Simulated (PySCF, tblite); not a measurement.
# C7H10BNOSe: excited states

Wanted: excited states for C7H10BNOSe (`C[Se]N1C=CC=CB1C(C)=O`).

Programs: tblite 0.8.0 and PySCF 2.14.0, with routines of our own; each step states its level. All values are computed. Atoms count from 0.

### 1 The system as given

21 atoms, charge 0, multiplicity 1; geometry from: force field or distance geometry start.

### 2 Geometry optimisation with GFN2-xTB

Job settings and geometry (Å):

```
{"job": {"kind": "relax", "xc": "GFN2-xTB", "basis": "xTB"}, "charge": 0, "multiplicity": 1}
C      3.322200    -0.916000    -0.167600
Se     1.850400    -0.645500    -1.456300
N      0.621000     0.456900    -0.514500
C      0.907600     1.870800    -0.368700
C      0.065300     2.648900     0.284100
C     -1.192100     2.173300     0.847300
C     -1.594700     0.926000     0.783700
B     -0.678400    -0.121600     0.057900
C     -1.270600    -1.362800    -0.663600
C     -2.187500    -2.328200     0.052000
O     -1.057200    -1.639000    -1.845900
H      4.219500    -1.307500    -0.617900
H      3.449900     0.105300     0.301400
H      2.970800    -1.555900     0.681300
H      1.849200     2.233600    -0.789200
H      0.325800     3.688100     0.382100
H     -1.791500     2.945300     1.357100
H     -2.536100     0.599000     1.225900
H     -1.662200    -3.295400     0.226800
H     -2.962400    -2.566000    -0.715300
H     -2.658100    -1.892200     0.939100
```

Started as:

```sh
$ OMP_NUM_THREADS=1 python excited_run.py task.json out
```

The driver reads the jobs from task.json and runs them one after another.

Output:

```text
step      E/eV     max force
  0    -855.12476    3.916
  1    -855.61827    1.805
  2    -855.76151    0.934
  3    -855.84138    0.732
  4    -855.90774    0.628
  5    -855.94214    0.468
  6    -855.96155    0.377
  7    -855.98141    0.408
  8    -855.99812    0.276
  9    -856.01004    0.288
 10    -856.02097    0.330
 11    -856.03308    0.263
 12    -856.04383    0.276
 13    -856.05075    0.166
 14    -856.05564    0.161
 15    -856.06092    0.186
 16    -856.06761    0.255
 17    -856.07498    0.246
 18    -856.08158    0.171
 19    -856.08701    0.165
 20    -856.09188    0.167
 21    -856.09645    0.163
 22    -856.10065    0.162
 23    -856.10473    0.139
 24    -856.10878    0.147
 25    -856.11252    0.135
 26    -856.11580    0.125
 27    -856.11883    0.124
 28    -856.12189    0.126
 29    -856.12508    0.146
 30    -856.12811    0.136
 31    -856.13076    0.115
 32    -856.13310    0.145
 33    -856.13542    0.117
 34    -856.13778    0.115
 35    -856.13963    0.089
 36    -856.14082    0.083
 37    -856.14179    0.077
 38    -856.14277    0.080
 39    -856.14410    0.087
 40    -856.14569    0.084
 41    -856.14716    0.084
 42    -856.14823    0.083
 43    -856.14918    0.075
 44    -856.15031    0.085
 45    -856.15161    0.089
 46    -856.15277    0.079
 47    -856.15370    0.087
 48    -856.15465    0.087
 49    -856.15592    0.088
 50    -856.15745    0.092
 51    -856.15878    0.081
 52    -856.15969    0.065
 53    -856.16051    0.074
 54    -856.16153    0.077
 55    -856.16269    0.076
 56    -856.16370    0.068
 57    -856.16457    0.083
 58    -856.16555    0.084
 59    -856.16691    0.093
 60    -856.16866    0.108
 61    -856.17074    0.121
 62    -856.17326    0.158
 63    -856.17736    0.203
 64    -856.18263    0.199
 65    -856.18869    0.173
 66    -856.19015    0.358
 67    -856.19750    0.184
 68    -856.20120    0.230
 69    -856.20761    0.261
 70    -856.21393    0.218
 71    -856.22354    0.257
 72    -856.23240    0.223
 73    -856.23606    0.442
 74    -856.24358    0.279
 75    -856.24860    0.143
 76    -856.25558    0.202
 77    -856.25983    0.255
 78    -856.26503    0.174
 79    -856.26881    0.119
 80    -856.27135    0.104
 81    -856.27317    0.101
 82    -856.27458    0.084
 83    -856.27606    0.079
 84    -856.27766    0.176
 85    -856.27915    0.266
 86    -856.28145    0.154
 87    -856.28372    0.111
 88    -856.28514    0.102
 89    -856.28686    0.105
 90    -856.28803    0.092
 91    -856.28881    0.050
 92    -856.28936    0.054
 93    -856.28990    0.060
 94    -856.29058    0.078
 95    -856.29140    0.071
 96    -856.29224    0.064
 97    -856.29300    0.064
 98    -856.29360    0.059
 99    -856.29418    0.050
100    -856.29488    0.059
101    -856.29576    0.080
102    -856.29677    0.108
103    -856.29783    0.094
104    -856.29879    0.065
105    -856.29956    0.050
106    -856.30019    0.049
107    -856.30077    0.085
108    -856.30132    0.052
109    -856.30187    0.049
110    -856.30238    0.054
111    -856.30280    0.044
112    -856.30320    0.049
113    -856.30362    0.048
114    -856.30417    0.063
115    -856.30501    0.083
116    -856.30614    0.080
117    -856.30737    0.072
118    -856.30820    0.120
119    -856.30934    0.075
120    -856.31053    0.087
121    -856.31210    0.069
122    -856.31337    0.069
123    -856.31432    0.062
124    -856.31498    0.060
125    -856.31544    0.067
126    -856.31592    0.053
127    -856.31641    0.049
128    -856.31713    0.054
129    -856.31753    0.066
130    -856.31809    0.088
131    -856.31865    0.048
132    -856.31920    0.085
133    -856.31953    0.063
134    -856.32002    0.074
135    -856.32040    0.054
136    -856.32085    0.056
137    -856.32145    0.071
138    -856.32241    0.098
139    -856.32347    0.088
140    -856.32342    0.178
141    -856.32008    0.362
142    -856.32541    0.056
143    -856.32620    0.065
144    -856.32780    0.126
145    -856.32874    0.142
146    -856.33018    0.059
147    -856.33115    0.092
148    -856.33260    0.099
149    -856.33438    0.096
150    -856.33704    0.093
151    -856.33153    0.490
152    -856.33996    0.165
153    -856.34172    0.093
154    -856.34399    0.120
155    -856.34573    0.208
156    -856.34762    0.093
157    -856.34884    0.078
158    -856.35041    0.070
159    -856.35133    0.052
160    -856.35176    0.047
161    -856.35220    0.043
162    -856.35253    0.041
163    -856.35280    0.029
164    -856.35294    0.021
165    -856.35304    0.027
166    -856.35312    0.029
167    -856.35322    0.034
168    -856.35337    0.034
169    -856.35359    0.041
170    -856.35385    0.041
171    -856.35409    0.030
172    -856.35428    0.030
173    -856.35446    0.029
174    -856.35464    0.029
175    -856.35480    0.024
176    -856.35492    0.021
177    -856.35500    0.017
178    -856.35505    0.009
```

Relaxation path: (not every step is listed)

| step | energy from step 0 (eV) | largest force (eV/Å) |
| --- | --- | --- |
| 0 | 0.0000 | 3.9156 |
| 1 | -0.4935 | 1.8045 |
| 2 | -0.6368 | 0.9345 |
| 3 | -0.7166 | 0.7322 |
| 4 | -0.7830 | 0.6280 |
| 5 | -0.8174 | 0.4677 |
| 6 | -0.8368 | 0.3768 |
| 7 | -0.8566 | 0.4083 |
| 8 | -0.8734 | 0.2757 |
| 24 | -0.9840 | 0.1465 |
| 40 | -1.0209 | 0.0843 |
| 56 | -1.0389 | 0.0681 |
| 72 | -1.1076 | 0.2226 |
| 88 | -1.1604 | 0.1017 |
| 104 | -1.1740 | 0.0653 |
| 120 | -1.1858 | 0.0870 |
| 136 | -1.1961 | 0.0563 |
| 152 | -1.2152 | 0.1653 |
| 168 | -1.2286 | 0.0343 |
| 173 | -1.2297 | 0.0289 |
| 174 | -1.2299 | 0.0293 |
| 175 | -1.2300 | 0.0239 |
| 176 | -1.2302 | 0.0210 |
| 177 | -1.2302 | 0.0166 |
| 178 | -1.2303 | 0.0092 |

Close pairs (by a distance rule), those that changed most:

| bond | before (Å) | after (Å) | change (Å) |
| --- | --- | --- | --- |
| N2–C3 | 1.450 | 1.345 | -0.105 |
| N2–B7 | 1.533 | 1.428 | -0.105 |
| C6–B7 | 1.570 | 1.504 | -0.066 |
| C5–C6 | 1.312 | 1.369 | +0.057 |
| C4–C5 | 1.458 | 1.403 | -0.055 |
| C3–C4 | 1.319 | 1.368 | +0.048 |
| C0–H12 | 1.131 | 1.087 | -0.044 |
| C0–H13 | 1.120 | 1.087 | -0.032 |

The next job starts from the end point, and lists it.

### 3 Infrared spectrum with GFN2-xTB

Job settings and geometry (Å):

```
{"job": {"kind": "ir", "xc": "GFN2-xTB", "basis": "xTB"}, "charge": 0, "multiplicity": 1}
C      3.484607    -0.173437    -0.764896
Se     1.810207    -1.216500    -0.761888
N      0.591820     0.076644    -0.061788
C      1.043944     1.289665     0.301420
C      0.225722     2.260324     0.810629
C     -1.148336     2.035552     0.981976
C     -1.690240     0.826895     0.636535
B     -0.793425    -0.242865     0.077167
C     -1.210334    -1.699087    -0.374120
C     -2.649214    -2.139119    -0.304334
O     -0.350153    -2.472404    -0.782401
H      4.209533    -0.870954    -1.182933
H      3.426244     0.698875    -1.411480
H      3.805477     0.102024     0.236791
H      2.096640     1.499494     0.186737
H      0.659832     3.210245     1.082036
H     -1.754073     2.834622     1.389477
H     -2.753197     0.688657     0.783973
H     -2.997475    -2.051681     0.722337
H     -2.761920    -3.164492    -0.648034
H     -3.254580    -1.475514    -0.917677
```

Output:

```text
mode    cm-1     km/mol
  1      24.4      5.04
  2      80.1      1.10
  3     113.5      2.17
  4     143.0      0.94
  5     149.1      0.17
  6     168.9     16.54
  7     216.1      1.12
  8     237.7      6.97
  9     246.1      3.74
 10     273.9      0.01
 11     348.8      4.42
 12     349.3      1.75
 13     390.8      1.28
 14     414.2      1.26
 15     525.6      2.81
 16     532.3     67.83
 17     561.7     32.92
 18     585.4      0.07
 19     637.6     15.21
 20     689.6      2.35
 21     746.3     26.21
 22     812.5     29.03
 23     820.9     17.04
 24     849.1      0.02
 25     883.5      0.42
 26     912.6      5.17
 27     945.5      0.01
 28     958.7      4.22
 29     973.7     25.81
 30    1045.0     20.76
 31    1079.2      0.69
 32    1148.5     46.30
 33    1178.3      2.49
 34    1208.9     49.50
 35    1224.9     58.89
 36    1278.0      6.45
 37    1297.3     12.85
 38    1357.7     29.47
 39    1371.4      7.72
 40    1406.5      6.70
 41    1452.5     12.21
 42    1453.0     11.82
 43    1454.1     14.92
 44    1458.8      4.71
 45    1498.8     17.84
 46    1580.4      9.02
 47    1644.5    154.88
 48    3002.4      9.79
 49    3005.2      9.08
 50    3012.7     21.15
 51    3026.8      9.67
 52    3033.0      1.89
 53    3045.0     30.49
 54    3047.8     16.51
 55    3063.9     83.14
 56    3089.1     11.90
 57    3100.2     32.02
```

Hardware: 1 thread of Arm Neoverse V1, shared host.

Which atoms move in the most intense modes:

| cm⁻¹ | km/mol | atoms |
| --- | --- | --- |
| 532 | 67.8 | C0 70 %, Se1 15 % |
| 562 | 32.9 | O10 27 %, C9 14 %, C6 11 %, C8 10 % |
| 1148 | 46.3 | H15 22 %, H16 19 %, B7 13 %, C8 11 % |
| 1209 | 49.5 | B7 28 %, H17 17 %, C8 16 %, H14 12 % |
| 1225 | 58.9 | B7 35 %, C8 24 %, H17 15 % |
| 1644 | 154.9 | C8 61 %, O10 37 % |
| 3064 | 83.1 | H17 70 %, H16 20 % |
| 3100 | 32.0 | H14 49 %, H15 43 % |

### 4 Excited states: TDA BHandHLYP/def2-SVP

Settings changed since step 3:

```diff
@@ -1,2 +1,2 @@
-{"job": {"kind": "ir", "xc": "GFN2-xTB", "basis": "xTB"}, "charge": 0, "multiplicity": 1}
+{"job": {"kind": "states", "xc": "BHandHLYP", "basis": "def2-SVP", "tda": true, "soc": true, "nstates": 6, "ntriplets": 6, "nquad": 4}, "charge": 0, "multiplicity": 1}
 C      3.484607    -0.173437    -0.764896
```

Level: TDA BHandHLYP/def2-SVP excited states, vertical, gas phase, spin-orbit mean-field couplings.

Output:

```text
coarse grid: 83792 points
cycle   1  E = -2828.1271518952  dE =  1.155e+00  |g| = 7.799e-01  |ddm| = 5.116e+00
cycle   2  E = -2827.9894324789  dE =  1.377e-01  |g| = 1.186e+00  |ddm| = 2.011e+00
cycle   3  E = -2828.2724004455  dE = -2.830e-01  |g| = 1.126e-01  |ddm| = 1.329e+00
cycle   4  E = -2828.2746870994  dE = -2.287e-03  |g| = 6.404e-02  |ddm| = 1.659e-01
cycle   5  E = -2828.2757375470  dE = -1.050e-03  |g| = 1.646e-02  |ddm| = 8.513e-02
cycle   6  E = -2828.2758148965  dE = -7.735e-05  |g| = 4.746e-03  |ddm| = 2.105e-02
cycle   7  E = -2828.2758224178  dE = -7.521e-06  |g| = 2.601e-03  |ddm| = 8.454e-03
final grid: 178664 points
cycle   8  E = -2828.2758112473  dE =  3.198e-07  |g| = 3.315e-03  |ddm| = 6.371e-03
cycle   9  E = -2828.2758079684  dE =  3.279e-06  |g| = 5.175e-03  |ddm| = 6.971e-03
cycle  10  E = -2828.2758139827  dE = -6.014e-06  |g| = 2.371e-04  |ddm| = 4.226e-03
cycle  11  E = -2828.2758140049  dE = -2.220e-08  |g| = 1.304e-04  |ddm| = 4.402e-04
cycle  12  E = -2828.2758140164  dE = -1.152e-08  |g| = 3.301e-05  |ddm| = 4.249e-04
cycle  13  E = -2828.2758140168  dE = -3.538e-10  |g| = 1.027e-05  |ddm| = 4.963e-05
converged SCF energy = -2828.2758140168

Singlet excitations
state   eV       nm        f     d(h-e)  d(exc)  Lambda  PR(NTO)  |dmu|/D   mu/D   main configurations
  1   3.7159   333.7   0.00025   0.733   2.512   0.448   1.010    1.782    1.551   H-2->L 0.76, H-2->L+1 0.11
  2   4.4938   275.9   0.00099   0.117   2.513   0.589   1.011    0.163    2.677   H->L+2 0.88, H-1->L+2 0.09
  3   4.6397   267.2   0.10208   1.784   3.519   0.573   1.103    4.905    5.987   H->L 0.94
  4   4.9586   250.0   0.04902   0.768   3.246   0.573   2.006    2.616    4.234   H-1->L 0.55, H->L+1 0.39
  5   5.7037   217.4   0.36770   1.381   3.740   0.563   2.028                     H->L+1 0.56, H-1->L 0.38
  6   6.0559   204.7   0.00022   2.360   3.668   0.463   1.091                     H-1->L+2 0.82, H->L+2 0.10

Triplet excitations (Tamm-Dancoff)
state   eV     d(h-e)  d(exc)  Lambda  PR(NTO)   main configurations
  1   3.0648   0.663   2.423   0.444   1.009   H-2->L 0.73, H-2->L+1 0.12
  2   3.5118   0.182   2.830   0.613   1.067   H->L 0.44, H-1->L 0.21, H-1->L+1 0.20
  3   3.5497   0.025   2.388   0.578   1.006   H->L+2 0.82, H-1->L+2 0.14
  4   3.6733   0.563   2.884   0.654   1.738   H-1->L+1 0.41, H->L 0.35, H->L+1 0.12
  5   4.3746   0.761   3.222   0.588   1.635   H-1->L 0.58, H->L+1 0.18, H->L 0.08
  6   4.9468   1.435   3.266   0.618   1.497   H->L+1 0.37, H-1->L+1 0.18, H-1->L 0.09
S1 - T1 = 0.6512 eV

Spin-orbit couplings |<S|Hso|T>| (cm-1)
             T1       T2       T3       T4       T5       T6
S0       33.028    4.964  921.761   15.237    5.698   22.345
S1        2.775   42.716    3.171   62.798   58.516   77.001
S2        4.863   60.170   42.431   53.757   76.331   11.854
S3      111.620    2.352   89.304    1.280    2.043    3.831
S4       47.560    0.420   14.484    0.536    0.754    0.743
S5       10.611    3.063   81.582    3.011    4.160    1.602
S6        2.788   74.177   86.780   12.639   39.619   14.798
T1 sublevels (cm-1): 0.000 0.039 0.360   radiative rates (1/s): 1.88 266 1.13e+03
```

It took 82 s on 1 thread of Arm Neoverse V1, shared host; peak memory 0.99 GiB.

Key values:

| quantity | value |
| --- | --- |
| S1 less T1 | 0.65 eV |

The fields below are evaluated on a grid from the run's orbitals.

Frontier orbitals at BHandHLYP/def2-SVP, with the share of their density that lies nearest to each atom:

| orbital | energy (eV) | lies on |
| --- | --- | --- |
| HOMO | -6.92 | Se1 53 %; B7 10 %; C4 9 % |
| LUMO | -0.25 | C8 22 %; B7 19 %; O10 16 % |

ELF in a plane through or near 17 of the atoms.

Ten even steps from ' ' (0.00) to '@' (1.00):
```
                                                        
                                                        
                            ::++++..                    
                ..**##::    %%@@@@@@                    
                %%@@@@@@::  @@@@@@@@                    
                **@@@@@@++**==**%%::    ..              
                  ..++::++%%..==%%++@@@@@@%%            
            ::**##==**@@##----##::--@@@@@@%%            
            ==@@@@@@==--==..::##**==%%@@**              
              ::%%%%++%%****==..::++                    
          ::--::    ::##::==**::--%%....--++::          
        ..++::::##**::==**==  ++%%::####----==..        
        --**..::%%++****..::..==**::##%%..++**::        
      ==@@@@@@##==--++++--::%%##==##..::@@@@@@%%..      
      ++@@@@@@==  ::**##**  **%%%%@@::  %%@@@@%%..      
        ==%%++      --==::  ..==****..  ..**++..        
                                                        
                                                        
                                                        
                                                        
```
The map spans 12.8 Å across and 12.2 Å up, centred on the molecule. Atoms in the plane (x, y in Å): C0 (-3.3, -1.4), Se1 (-1.4, -1.9), N2 (-0.6, -0.1), C3 (-1.4, 1.0), C4 (-0.9, 2.2), C5 (0.5, 2.5), C6 (1.4, 1.4), B7 (0.8, 0.0), C8 (1.7, -1.3), C9 (3.2, -1.3), O10 (1.1, -2.4), H11 (-3.8, -2.4), H14 (-2.4, 0.8), H15 (-1.6, 3.1), H16 (0.8, 3.5), H17 (2.4, 1.7), H19 (3.6, -2.3).

On the surface of density 0.002 e/bohr³ the electrostatic potential runs from -1.71 V near O10 to 1.11 V near H14.

### 5 What came out

| quantity | value |
| --- | --- |
| strongest single infrared mode (GFN2-xTB) | 1644 cm⁻¹, 155 km/mol |
| zero-point energy (GFN2-xTB) | 98.9 kcal/mol |
| S1 less T1 (step 4, TDA BHandHLYP/def2-SVP) | 0.65 eV |
| surface potential, least and greatest | -1.71 V and 1.11 V |

No mode is imaginary among the 57: a minimum at this level. The strongest single mode, at 1644 cm⁻¹, moves mainly C8 and O10. GFN2-xTB is a fitted tight-binding method: band positions and strengths are rough. Its intensities can rank the bands wrongly. Scalar relativity is left out for the heavy atoms. In step 4, the number of triplets below S1 is 4, and the largest singlet-triplet spin-orbit coupling is S0–T3, 921.76 cm⁻¹.
